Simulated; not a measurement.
# The Eu atom: HSE06 and PBE0 beside PBE, part 2 of 2

How do the levels and moments change when part of the exchange is made exact, and what does it cost? PBE is run first for comparison.

Plane waves with PAW, scalar-relativistic. The steps go on from the part before.

### 4 PBE0 single point

The run with PBE0.

Contents of input.yaml:

```yaml
crystal:
  lattice:
    - [14.0, 0.0, 0.0]
    - [0.0, 14.4, 0.0]
    - [0.0, 0.0, 14.8]
  atoms:
    - { symbol: Eu, position: [0.5, 0.5, 0.5], spin: 7.0 }
  symmetry: { detect: false, time_reversal: true }
hamiltonian:
  xc: pbe0
  pseudopotentials:
    kind: paw
    paw:
      Eu: "pseudopotentials/Eu.paw"
basis:
  ecutwfc: 420
  fft_grid_basis: typed
kpoints:
  mp_grid: { grid: [1, 1, 1], shift: [0, 0, 0] }
magnetization:
  spin_polarized: true
scf:
  occupations: { method: fermi_dirac, width: 0.01 }
output:
  write_density: true
  write_potential: true
  elf: true
  volumetric_format: npy
```

Launch:

```
$ dft run input.yaml --threads 4 --pin off --max-ram 10240MiB --backend cpu --events-out ev --progress --plain --runs-dir out
```

The log of the run, cut to the lines that bear on the results:

```text
Warning: RAYON_NUM_THREADS=4 ignored (pool sized by the plan → 4); use --threads N
[...]
Pseudopotentials: kind: paw
Pseudopotential: Eu, paw, valence charge 17, recommended cutoff 420 eV (normal), <dir>
Functional definition: PBE0
[...]
Crystal: 1 atoms, lattice volume = 2983.680 Å³
Basis set: ecut = 420 eV, 58327 PW (Γ)
Bands: 16, of which v1, the nominal top of the filled ones, is band 9 counted from 1 (8 counted from 0)
Symmetry: 1 space group operations
k-points: 1
[...]
Starting moments: Σ|m| = 7 μB on 1 of 1 site
[...]
SCF iter   1: F=—  HF=-8764.627875 eV  |F-HF|=—  |Δ(HF+E_count)|=         —  Δρ=3.83e-2 (↑3.83e-2 ↓1.31e-2)  dr2=5.54e1  dr2_m=9.23e0  M=5.000 μB ∫|m|=5.000 μB  β_m=0.30  ethr=1.00e-1  ⟨swp⟩=2.0  Hψ=66  notcnv=0
[...]
spin-set hold released at iteration 8 (site moments contracting): the magnetisation degrees of freedom join the quasi-Newton model from the next iteration; the mixer history was flushed
[...]
SCF 1 stopped early in 13 iterations: F = -8764.552771 eV  dr2 = 4.63e-5
[...]
WARN: The output density's exchange-correlation potential varies sharply where the density is thin. Do not read a vacuum level from v_tot or v_xc, or from such a field of the output density. On a cell that repeats whose density bears no net charge and no dipole along the vacuum's axis use [...]
this state was not tested for a lower state beside it, because the functional holds exact exchange (a hybrid, or Hartree-Fock), whose exchange loop this test does not read (fock_operator); the stability check (scf.self_checks: high) cannot read this state: a pseudopotential is PAW: the [...]
hybrid SCF converged: 2 outer / 10 inner (+13 warm-up), last move |dexx| = 5.93e-7 eV, tail = 2.26e-7 eV
Magnetization: 7.0000 μB (12.0000 up, 5.0000 down)
Absolute magnetization: 7.0626 μB (∫|ρ↑−ρ↓|, with the PAW one-centre terms)
Spin contamination: 0.0072 ħ² per cell (⟨S²⟩ above its minimum at these occupations)
Per-site moments (μB) at R_I (Å): [(7.000313051283981, 5.775)]
Free energy (F): -8765.537797 eV
Frozen-core exchange: fock
[...]
E sigma→0 (E₀):  -8765.537797 eV
Fermi energy:    -2.220935 eV
[...]
--- Band table (eV) ---
  k-point 0 ↑: bands = ["-48.6429", "-26.2334", "-26.2334", "-26.2334", "-6.5570", "-6.5570", "-6.5570", "-6.5570", "-6.5570", "-6.5570", "-6.5570", "-3.9952", "-0.6700", "-0.6690"]
[...]
  guard bands above this table: 2 of the run's 16 bands. The solve was not asked for them (output.publish_guard_bands: true or output.eigenvalues: true publishes all)
```

It took 28 s on 4 threads of Arm Neoverse V1, shared host; peak memory 2.7 GiB.

### 5 Side by side

| functional | gap between levels | Fermi energy (eV) | magnetic state | SCF cycles | exchange loops | CPU time |
| --- | --- | --- | --- | --- | --- | --- |
| PBE | 1.66 eV | -2.431 | total moment 7.00 μB | 12 | - | 52 s |
| HSE06 | 2.36 eV | -2.232 | total moment 7.00 μB | 25 | 2 | 99 s |
| PBE0 | 3.09 eV | -2.221 | total moment 7.00 μB | 23 | 2 | 91 s |

### 6 Summary of results

What follows sums up all 2 parts.

| quantity | value |
| --- | --- |
| PBE: gap | 1.66 eV |
| PBE: magnetic state | total moment 7.00 μB |
| HSE06: gap | 2.36 eV |
| HSE06: magnetic state | total moment 7.00 μB |
| HSE06: SCF cycles, exchange loops | 25, 2 |
| HSE06: CPU time over that of PBE | 1.9 |
| PBE0: gap | 3.09 eV |
| PBE0: magnetic state | total moment 7.00 μB |
| PBE0: SCF cycles, exchange loops | 23, 2 |
| PBE0: CPU time over that of PBE | 1.8 |

**Reading.** The gap goes from 1.66 eV under PBE to 2.36 eV under HSE06. The hybrid took 1.9 times as much CPU time as PBE on the same settings. PBE0 gives a gap of 3.09 eV. The exchange operator of HSE06 was renewed in 2 outer loops. Absolute energies differ from functional to functional, by eV per atom at times, and say nothing by themselves. With an open f shell the SCF can settle in more than one state, and the one found may not be the lowest.
